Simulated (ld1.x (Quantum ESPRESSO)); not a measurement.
# Pseudopotential generation for erbium: TM, LDA (PW92)

Aim: build the potential from the settings below, then test how well it stands in for the atom: other configurations, scattering, ghost states and the plane-wave cutoff that it needs.

The numbers are computed with ld1.x (Quantum ESPRESSO) 7.5 (LDA (PW92), scalar-relativistic, spin-unpolarised reference atom).

## 1. The design

Typed settings, in words:

```json
{
 "element": "erbium (Er, Z = 68)",
 "type": "norm-conserving Troullier–Martins (Kleinman–Bylander form)",
 "frozen core": "[Xe]",
 "valence charge": "14",
 "reference configuration": "4f12 5d0 6s1.5 6p0.5",
 "partial waves": "6s (bound): rc 2.70 bohr; 6p (bound): rc 3.35 bohr; 5d (bound, empty): rc 2.35 bohr; 4f (bound): rc 1.00 bohr",
 "local potential": "all-electron potential smoothed inside 2.45 bohr (lloc = -2)",
 "core correction": "a·sin(br)/r model core inside 0.85 bohr"
}
```

The nodes and maxima of the atom's own shells, from an earlier all-electron run, set the scale for the radii.

All-electron outer shells of the reference configuration (LDA (PW92), scalar-relativistic, ld1.x):

```csv
shell,level (eV),outermost node (bohr),outermost maximum (bohr)
5s,-52.83,0.60,1.11
5p,-27.33,0.65,1.28
6s,-4.45,1.51,3.26
4f,-4.14,–,0.51
5d,-1.65,0.73,2.08
6p,-1.55,1.86,4.62
```

## 2. Generating the potential

The input, Er.in:

```
 &input
   title='Er', zed=68., rel=1, dft='PW', iswitch=3,
   config='[Xe] 4f12 5d0 6s1.5 6p0.5',
   nld=4, rlderiv=3.65, eminld=-2.0, emaxld=5.0, deld=0.02
 /
 &inputp
   pseudotype=2, tm=.true., lloc=-2, rcloc=2.45,
   nlcc=.true., rcore=0.85,
   file_pseudopw='Er.UPF', file_wfcaegen='ae.wfc', file_wfcncgen='nc.wfc', file_beta='beta', file_chi='chi'
 /
4
6S  1  0   1.50   0.00  2.70  2.70  0.0
6P  2  1   0.50   0.00  3.35  3.35  0.0
5D  3  2   0.00   0.00  2.35  2.35  0.0
4F  4  3  12.00   0.00  1.00  1.00  0.0
 &test
   configts(1)='4f12 5d0 6s1.5 6p0.5'
 /
```

Started as:

```sh
$ ld1.x < Er.in > Er.out
```

The output, Er.out (without the banner and most projector matrices):

```text
     Program LD1 v.7.5
     --------------------------- All-electron run ----------------------------

     Er
     scalar relativistic calculation

     atomic number is 68.00
     dft =PW   lsd =0 sic =0 latt =0  beta=0.20 tr2=1.0E-14
     Exchange-correlation= PW
                           (   1   4   0   0   0   0   0)
     mesh =1267 r(mesh) = 100.03222 a.u. xmin = -7.00 dx = 0.01250
     1 Ry =  13.60569312 eV, c = 137.03599908

     n l     nl                  e(Ry)          e(Ha)          e(eV)
     1 0     1S 1( 2.00)     -4213.4011     -2106.7005    -57326.2417
     2 0     2S 1( 2.00)      -707.9633      -353.9816     -9632.3310
     2 1     2P 1( 6.00)      -626.4111      -313.2056     -8522.7578
     3 0     3S 1( 2.00)      -158.6302       -79.3151     -2158.2738
     3 1     3P 1( 6.00)      -133.8260       -66.9130     -1820.7961
     4 0     4S 1( 2.00)       -31.2923       -15.6461      -425.7533
     4 1     4P 1( 6.00)       -23.1307       -11.5654      -314.7096
     3 2     3D 1(10.00)      -102.7237       -51.3618     -1397.6270
     5 0     5S 1( 2.00)        -3.8833        -1.9416       -52.8345
     5 1     5P 1( 6.00)        -2.0089        -1.0044       -27.3322
     4 2     4D 1(10.00)       -12.1994        -6.0997      -165.9819
     4 3     4F 1(12.00)        -0.3045        -0.1523        -4.1431
     5 2     5D 1( 0.00)        -0.1211        -0.0605        -1.6470
     6 0     6S 1( 1.50)        -0.3273        -0.1636        -4.4530
     6 1     6P 1( 0.50)        -0.1140        -0.0570        -1.5506

     final scf error:  5.5E-15 reached in  36 iterations

     Etot =  -26156.113503 Ry,  -13078.056752 Ha, -355872.053615 eV

     Ekin =   28354.416396 Ry,   14177.208198 Ha,  385781.488169 eV
     Encl =  -64208.133882 Ry,  -32104.066941 Ha, -873596.165592 eV
     Eh   =   10236.278415 Ry,    5118.139208 Ha,  139271.662840 eV
     Exc  =    -538.674433 Ry,    -269.337217 Ha,   -7329.039031 eV

     normalization and overlap integrals

     s(1S/1S) =  1.000000  <r> =   0.0204  <r2> =    0.0006  r(max) =   0.0128
     s(2S/2S) =  1.000000  <r> =   0.0865  <r2> =    0.0088  r(max) =   0.0728
     s(2P/2P) =  1.000000  <r> =   0.0767  <r2> =    0.0072  r(max) =   0.0596
     s(3S/3S) =  1.000000  <r> =   0.2256  <r2> =    0.0581  r(max) =   0.2081
     s(3P/3P) =  1.000000  <r> =   0.2247  <r2> =    0.0585  r(max) =   0.2030
     s(4S/4S) =  1.000000  <r> =   0.5084  <r2> =    0.2919  r(max) =   0.4750
     s(4P/4P) =  1.000000  <r> =   0.5394  <r2> =    0.3312  r(max) =   0.4931
     s(3D/3D) =  1.000000  <r> =   0.2039  <r2> =    0.0488  r(max) =   0.1662
     s(5S/5S) =  1.000000  <r> =   1.2524  <r2> =    1.7692  r(max) =   1.1113
     s(5P/5P) =  1.000000  <r> =   1.4972  <r2> =    2.5613  r(max) =   1.2751
     s(4D/4D) =  1.000000  <r> =   0.5840  <r2> =    0.3963  r(max) =   0.5120
     s(4F/4F) =  1.000001  <r> =   0.8306  <r2> =    0.9673  r(max) =   0.5056
     s(5D/5D) =  1.000000  <r> =   3.3376  <r2> =   14.3708  r(max) =   2.0761
     s(6S/6S) =  1.000000  <r> =   3.9066  <r2> =   17.4258  r(max) =   3.2560
     s(6P/6P) =  1.000000  <r> =   5.6797  <r2> =   37.2529  r(max) =   4.6205

     ------------------------ End of All-electron run ------------------------

     --------------------- Generating NC pseudopotential ---------------------

      Generating local potential from pseudized AE potential:
      Matching radius rcloc =   2.4500
      Enforcing V''(0)=0 (lloc=-2)

      Local pseudo, rcloc= 2.473 Estimated cut-off energy=     5.28 Ry

      Computing core charge for nlcc:

       r > 0.85 : true rho core
       r < 0.85 : rho core = a sin(br)/r    a=  25.84  b=   2.92

      Integrated core pseudo-charge :  16.69

      Wfc   6S  rcut= 2.733  Using Troullier-Martins method

      Wfc   6P  rcut= 3.338  Using Troullier-Martins method

      Wfc   5D  rcut= 2.353  Using Troullier-Martins method

      Wfc   4F  rcut= 1.006  Using Troullier-Martins method

     ------------------- End of pseudopotential generation -------------------

     [... the all-electron block is printed once more ...]


     Computing logarithmic derivative in   3.66659
     Computing logarithmic derivative in   3.66659
     Computing the partial wave expansion
     R is outside the sphere for l=    0 j= 0.00
     R is outside the sphere for l=    1 j= 0.00
     R is outside the sphere for l=    2 j= 0.00
     R is outside the sphere for l=    3 j= 0.00

     ---------------------- Testing the pseudopotential ----------------------

     Er
     scalar relativistic calculation

     atomic number is 68.00   valence charge is 14.00
     dft =PW   lsd =0 sic =0 latt =0  beta=0.20 tr2=1.0E-14
     mesh =1267 r(mesh) = 100.03222 xmin = -7.00 dx = 0.01250

     n l     nl             e AE (Ry)        e PS (Ry)    De AE-PS (Ry)
     4 3     4F   1(12.00)       -0.30451       -0.30446       -0.00005
     3 2     5D   1( 0.00)       -0.12105       -0.12105       -0.00000
     1 0     6S   1( 1.50)       -0.32729       -0.32729       -0.00000
     2 1     6P   1( 0.50)       -0.11396       -0.11396       -0.00000

     eps = 6.6E-15  iter = 12

     Etot =  -26156.113503 Ry,  -13078.056752 Ha, -355872.053615 eV
     Etotps =  -203.905044 Ry,    -101.952522 Ha,   -2774.269453 eV

     Ekin =     456.981967 Ry,     228.490983 Ha,    6217.556402 eV
     Encl =    -349.260708 Ry,    -174.630354 Ha,   -4751.934018 eV
     Ehrt =     174.774552 Ry,      87.387276 Ha,    2377.928913 eV
     Ecxc =     -64.421938 Ry,     -32.210969 Ha,    -876.505124 eV
     (Ecc =     -28.539202 Ry,     -14.269601 Ha,    -388.295622 eV)
     Epseu=    -421.978915 Ry,    -210.989458 Ha,   -5741.315626 eV

     ---------------------- End of pseudopotential test ----------------------
```

Wall time 4.1 s (1 thread of Neoverse-N1, shared host). (Generation and the later configuration tests together.)

All-electron and pseudo partial waves u(r) = r·R(r), from the program's wave files:

| r (bohr) | 5d AE | 5d PS |
| --- | --- | --- |
| 0.168 | 0.1115 | 0.0024 |
| 0.335 | -0.1513 | 0.0181 |
| 0.503 | -0.1947 | 0.0565 |
| 0.670 | -0.0621 | 0.1190 |
| 0.838 | 0.1064 | 0.2005 |
| 1.005 | 0.2516 | 0.2888 |
| 1.172 | 0.3619 | 0.3720 |
| 1.340 | 0.4401 | 0.4412 |
| 1.508 | 0.4920 | 0.4917 |
| 1.675 | 0.5240 | 0.5240 |
| 1.842 | 0.5415 | 0.5416 |
| 2.010 | 0.5485 | 0.5486 |
| 2.178 | 0.5480 | 0.5480 |
| 2.345 | 0.5422 | 0.5422 |
| 2.512 | 0.5327 | 0.5327 |
| 2.680 | 0.5207 | 0.5207 |
| 2.848 | 0.5069 | 0.5069 |
| 3.015 | 0.4921 | 0.4921 |
| 3.182 | 0.4767 | 0.4767 |
| 3.350 | 0.4607 | 0.4607 |
| 3.518 | 0.4445 | 0.4445 |
| 3.685 | 0.4284 | 0.4284 |
| 3.852 | 0.4123 | 0.4123 |
| 4.020 | 0.3963 | 0.3963 |
| 4.188 | 0.3804 | 0.3804 |
| 4.355 | 0.3649 | 0.3649 |

(Part 1 of 2 ends here.)
